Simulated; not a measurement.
# PtSe2: how the settings move a single-point run, part 2 of 2

Question: which choices in the input matter for PtSe2? The cell is built on a prototype (3R-MoS2 type) and needn't be the phase found in nature.

Reference level DFT, HSE06, plane waves, PAW. The steps go on from the part before.

### 6 Changing settings: exchange pbe, correlation pbe, coeff 0.35, omega 0.1

Input file input.yaml:

```yaml
crystal:
  lattice:
    - [1.8204971929, 1.0510645444, 5.48450213]
    - [-1.8204971929, 1.0510645444, 5.48450213]
    - [0.0, -2.1021290888, 5.48450213]
  atoms:
    - { symbol: Pt, position: [-0.0007636755, -0.0007636755, -0.0007636755] }
    - { symbol: Se, position: [0.4219829436, 0.4219829436, 0.4219829436] }
    - { symbol: Se, position: [0.2454473985, 0.2454473985, 0.2454473985] }
kpoints:
  mp_grid: { grid: [4, 4, 4] }
hamiltonian:
  xc: { exchange: pbe, correlation: pbe, exx: { coeff: 0.35, omega: 0.1 } }
scf:
  occupations: { method: fermi_dirac, width: 0.02 }
  n_extra_bands: 4
output:
  forces: true
  stress: true
  eigenvalues: true
```

Launch:

```sh
$ dft run input.yaml --threads 4 --pin off --max-ram 3686MiB --backend cpu --events-out ev --progress --plain --runs-dir out
```

The log of the run, cut to the lines that bear on the results:

```text
Warning: output.stress: scf.convergence.dr2_threshold = 1e-7 eV (the SCF's general default) is looser than the 3e-10 eV advised for a printed stress (1e-10 eV for each atom of the cell: 3). What an SCF threshold leaves in a stress goes as its square root, and in the free energy as the [...]
Warning: output.stress: scf.exx.energy_threshold = 1e-6 eV is looser than the 3e-8 eV advised for a stress under a hybrid functional (1e-8 eV for each atom of the cell: 3). Every SCF of the exchange loop can meet its threshold on dr2 while the loop round them stops early: no threshold on [...]
Warning: RAYON_NUM_THREADS=4 ignored (pool sized by the plan → 4); use --threads N
[...]
scf.n_extra_bands = 4 over 25 filled bands (N_el = 50.0): the run solves 29 bands
[...]
Pseudopotentials: kind: paw
Pseudopotential: Pt, paw, valence charge 18, recommended cutoff 420 eV (normal), Pt.paw
Pseudopotential: Se, paw, valence charge 16, recommended cutoff 420 eV (normal), Se.paw
Functional definition: unnamed
[...]
Crystal: 3 atoms, lattice volume = 62.966 Å³
[...]
Frozen-core exchange: fock
[...]
SCF iter   2: F=-23468.142460 eV  HF=-23468.142460 eV  |F-HF|=5.46e-11  |Δ(HF+E_count)|=  7.82e-10  Δρ=6.99e-7  dr2=1.40e-10  ethr=2.03e-12 (applied; sched 1.00e-12)  ⟨swp⟩=4.0  Hψ=1185  notcnv=0
[...]
hybrid outer 5: dexx = +8.077e-10 eV, tail = 3.45e-10 eV, Δε = 3.61e-5 eV (about 6.75e-6 eV left of the loop's levels), ΔF = 4.62e-4 eV/Å (tail 1.66e-4)
hybrid SCF converged: 5 outer / 36 inner (+9 warm-up), last move |dexx| = 8.08e-10 eV, tail = 3.45e-10 eV
Stability not checked: this state was not tested for a lower state beside it, because the functional holds exact exchange (a hybrid, or Hartree-Fock), whose exchange loop this test does not read (fock_operator; see scf.lower_state_search)
Free energy (F): -23468.142460 eV
Frozen-core exchange: fock
[...]
E sigma→0 (E₀):  -23468.141160 eV
Entropy (-TS):   -0.002600 eV (-0.867 meV/atom)
Fermi energy:    12.428317 eV
[...]
--- Forces (eV/Å), atoms counted from 1 ---
  atom   1  Pt     0.00000000    -0.00000000     0.10564603
  atom   2  Se     0.00000000    -0.00000000    -0.78362233
  atom   3  Se     0.00000000     0.00000000     0.67796962
[...]
--- Stress (GPa, compression-positive) ---
       -2.841787       0.000000       0.000000
        0.000000      -2.841787       0.000000
       -0.000000       0.000000      -2.215470
  P = ⅓ Tr σ = -2.6330 GPa (-26.330 kbar)
--- Band table (eV; the first three rows and the last of 13) ---
[...]
```

Run time: 17 s. Hardware: 4 threads, shared host; peak memory 1.1 GiB.

Total energies don't compare across a change of functional; the pressure goes from -0.6 to -2.6 GPa and the largest force goes from 0.45 to 0.78 eV/Å. At this fixed cell a lower pressure means that this functional prefers a smaller volume than the reference.

### 7 Variant: exchange pbe, correlation pbe, coeff 0.2, omega 0.1

Input file input.yaml:

```yaml
crystal:
  lattice:
    - [1.8204971929, 1.0510645444, 5.48450213]
    - [-1.8204971929, 1.0510645444, 5.48450213]
    - [0.0, -2.1021290888, 5.48450213]
  atoms:
    - { symbol: Pt, position: [-0.0007636755, -0.0007636755, -0.0007636755] }
    - { symbol: Se, position: [0.4219829436, 0.4219829436, 0.4219829436] }
    - { symbol: Se, position: [0.2454473985, 0.2454473985, 0.2454473985] }
kpoints:
  mp_grid: { grid: [4, 4, 4] }
hamiltonian:
  xc: { exchange: pbe, correlation: pbe, exx: { coeff: 0.2, omega: 0.1 } }
scf:
  occupations: { method: fermi_dirac, width: 0.02 }
  n_extra_bands: 4
output:
  forces: true
  stress: true
  eigenvalues: true
```

Launch:

```sh
$ dft run input.yaml --threads 4 --pin off --max-ram 3686MiB --backend cpu --events-out ev --progress --plain --runs-dir out
```

The log of the run, cut to the lines that bear on the results:

```text
Warning: output.stress: scf.convergence.dr2_threshold = 1e-7 eV (the SCF's general default) is looser than the 3e-10 eV advised for a printed stress (1e-10 eV for each atom of the cell: 3). What an SCF threshold leaves in a stress goes as its square root, and in the free energy as the [...]
Warning: output.stress: scf.exx.energy_threshold = 1e-6 eV is looser than the 3e-8 eV advised for a stress under a hybrid functional (1e-8 eV for each atom of the cell: 3). Every SCF of the exchange loop can meet its threshold on dr2 while the loop round them stops early: no threshold on [...]
Warning: RAYON_NUM_THREADS=4 ignored (pool sized by the plan → 4); use --threads N
[...]
scf.n_extra_bands = 4 over 25 filled bands (N_el = 50.0): the run solves 29 bands
[...]
[... 4 set-up lines as earlier in the session ...]
[...]
Crystal: 3 atoms, lattice volume = 62.966 Å³
[...]
Frozen-core exchange: fock
[...]
SCF iter   3: F=-23465.078751 eV  HF=-23465.078751 eV  |F-HF|=7.28e-12  |Δ(HF+E_count)|=  8.00e-10  Δρ=3.47e-7  dr2=2.61e-11  ethr=2.46e-12  ⟨swp⟩=3.0  Hψ=783  notcnv=0
[...]
hybrid outer 5: dexx = +3.699e-11 eV, tail = 9.50e-11 eV, Δε = 3.17e-5 eV (about 2.69e-5 eV left of the loop's levels), ΔF = 1.38e-4 eV/Å (tail 8.57e-5)
hybrid SCF converged: 5 outer / 34 inner (+10 warm-up), last move |dexx| = 3.70e-11 eV, tail = 9.50e-11 eV
Stability not checked: this state was not tested for a lower state beside it, because the functional holds exact exchange (a hybrid, or Hartree-Fock), whose exchange loop this test does not read (fock_operator; see scf.lower_state_search)
Free energy (F): -23465.078751 eV
Frozen-core exchange: fock
[...]
E sigma→0 (E₀):  -23465.077338 eV
Entropy (-TS):   -0.002826 eV (-0.942 meV/atom)
Fermi energy:    12.396017 eV
[...]
--- Forces (eV/Å), atoms counted from 1 ---
  atom   1  Pt     0.00000000    -0.00000000     0.08735246
  atom   2  Se    -0.00000000     0.00000000    -0.41403469
  atom   3  Se     0.00000000     0.00000000     0.32668902
[...]
--- Stress (GPa, compression-positive) ---
       -0.169970       0.000000       0.000000
       -0.000000      -0.169970       0.000000
        0.000000       0.000000       0.181036
  P = ⅓ Tr σ = -0.0530 GPa (-0.530 kbar)
--- Band table (eV; the first three rows and the last of 13) ---
[...]
```

It took 17 s on 4 threads, shared host; peak memory 1.1 GiB.

A change of functional puts the total energy on another scale; the pressure goes from -0.6 to -0.1 GPa and the largest force goes from 0.45 to 0.41 eV/Å. At this fixed cell a higher pressure means that this functional prefers a larger volume than the reference.

### 8 Changing settings: occupations.method gaussian, occupations.width 0.05

Input file input.yaml:

```yaml
crystal:
  lattice:
    - [1.8204971929, 1.0510645444, 5.48450213]
    - [-1.8204971929, 1.0510645444, 5.48450213]
    - [0.0, -2.1021290888, 5.48450213]
  atoms:
    - { symbol: Pt, position: [-0.0007636755, -0.0007636755, -0.0007636755] }
    - { symbol: Se, position: [0.4219829436, 0.4219829436, 0.4219829436] }
    - { symbol: Se, position: [0.2454473985, 0.2454473985, 0.2454473985] }
kpoints:
  mp_grid: { grid: [4, 4, 4] }
hamiltonian:
  xc: hse06
scf:
  occupations: { method: gaussian, width: 0.05 }
  n_extra_bands: 4
output:
  forces: true
  stress: true
  eigenvalues: true
```

Launch:

```sh
$ dft run input.yaml --threads 4 --pin off --max-ram 3686MiB --backend cpu --events-out ev --progress --plain --runs-dir out
```

The log of the run, cut to the lines that bear on the results:

```text
Warning: output.stress: scf.convergence.dr2_threshold = 1e-7 eV (the SCF's general default) is looser than the 3e-10 eV advised for a printed stress (1e-10 eV for each atom of the cell: 3). What an SCF threshold leaves in a stress goes as its square root, and in the free energy as the [...]
Warning: output.stress: scf.exx.energy_threshold = 1e-6 eV is looser than the 3e-8 eV advised for a stress under a hybrid functional (1e-8 eV for each atom of the cell: 3). Every SCF of the exchange loop can meet its threshold on dr2 while the loop round them stops early: no threshold on [...]
Warning: RAYON_NUM_THREADS=4 ignored (pool sized by the plan → 4); use --threads N
[...]
scf.n_extra_bands = 4 over 25 filled bands (N_el = 50.0): the run solves 29 bands
[...]
[... 4 set-up lines as earlier in the session ...]
[...]
Crystal: 3 atoms, lattice volume = 62.966 Å³
[...]
Frozen-core exchange: fock
[...]
SCF iter   2: F=-23466.103715 eV  HF=-23466.103715 eV  |F-HF|=4.87e-10  |Δ(HF+E_count)|=   1.69e-9  Δρ=2.94e-6  dr2=1.07e-9  ethr=4.27e-12  ⟨swp⟩=4.0  Hψ=1189  notcnv=0
[...]
hybrid outer 3: dexx = +3.426e-9 eV, tail = 2.44e-9 eV, Δε = 1.97e-4 eV (about 5.22e-5 eV left of the loop's levels), ΔF = 1.02e-3 eV/Å (tail 3.72e-4)
hybrid SCF converged: 3 outer / 16 inner (+9 warm-up), last move |dexx| = 3.43e-9 eV, tail = 2.44e-9 eV
Stability not checked: this state was not tested for a lower state beside it, because the functional holds exact exchange (a hybrid, or Hartree-Fock), whose exchange loop this test does not read (fock_operator; see scf.lower_state_search)
Free energy (F): -23466.103715 eV
Frozen-core exchange: fock
[...]
E sigma→0 (E₀):  -23466.101866 eV
Entropy (-TS):   -0.003697 eV (-1.232 meV/atom)
Fermi energy:    12.368585 eV
[...]
--- Forces (eV/Å), atoms counted from 1 ---
  atom   1  Pt     0.00000000    -0.00000000     0.07493895
  atom   2  Se    -0.00000000     0.00000000    -0.45176540
  atom   3  Se     0.00000000     0.00000000     0.37683706
[...]
--- Stress (GPa, compression-positive) ---
       -0.754418      -0.000000       0.000000
       -0.000000      -0.754418       0.000000
        0.000000       0.000000      -0.325928
  P = ⅓ Tr σ = -0.6116 GPa (-6.116 kbar)
--- Band table (eV; the first three rows and the last of 13) ---
[...]
```

Wall time 14 s (4 threads of an x86-64 CPU, shared host); peak memory 1.1 GiB.

Changing the smearing leaves the energy as it was (0.0 meV/atom).

### 9 Side by side

What follows sums up all 2 parts.

```
                                                    run     ending       energy change  pressure (GPa)  gap (eV)  force (eV/Å)  cycles    time
                                              reference  converged                   0            -0.6      0.00          0.45      25    14 s
                                           1: xc pbesol  converged      not comparable            -1.4      0.00          0.07       7  0.58 s
 2: exchange pbe, correlation pbe, coeff 0.4, omega 0.1  converged      not comparable            -3.5      0.00          0.90      47    20 s
 3: exchange pbe, correlation pbe, coeff 0.4, omega 0.3  converged      not comparable            -2.3      0.00          0.71      29    16 s
4: exchange pbe, correlation pbe, coeff 0.35, omega 0.1  converged      not comparable            -2.6      0.00          0.78      45    17 s
 5: exchange pbe, correlation pbe, coeff 0.2, omega 0.1  converged      not comparable            -0.1      0.00          0.41      44    17 s
 6: occupations.method gaussian, occupations.width 0.05  converged  0.0 meV/atom (σ→0)            -0.6      0.00          0.45       -    14 s
```

Residual by cycle in the longest SCF loop of each run; runs are numbered as in the table. The quantity is the density residual dr2, in eV.

```
cycle  reference    run 1    run 2    run 3    run 4   run 5    run 6
    1     0.0073   0.0173   2.9e-5   0.0115   2.8e-5  1.5e-4   0.0073
    2    0.00138  0.00221   2.1e-5  0.00895   1.3e-5  2.9e-4  0.00138
    3    0.00375   6.8e-4   6.2e-6  0.00744   1.3e-5  2.4e-4  0.00375
    5     7.0e-6   5.1e-6   1.4e-6   6.5e-6   2.2e-6  2.9e-4   6.8e-6
    6     1.3e-5   2.9e-7   1.0e-6   1.6e-5   7.9e-7  1.3e-4   1.3e-5
    7     2.4e-7   2.0e-8   2.2e-7   2.0e-7   3.1e-7  1.1e-4   2.5e-7
    8     7.4e-9        -   2.0e-7   1.4e-8   1.5e-7  1.5e-5   7.3e-9
    9    4.9e-10        -   1.5e-7   1.6e-9   8.0e-8  4.7e-6  5.2e-10
   10          -        -   9.0e-8  6.6e-11   3.5e-8  9.9e-6        -
   12          -        -   1.5e-8        -   2.8e-9       -        -
   13          -        -  8.3e-10        -  1.6e-10       -        -
   14          -        -  1.1e-10        -        -       -        -
```

What this shows: «occupations.method gaussian, occupations.width 0.05» leaves the energy as it was.
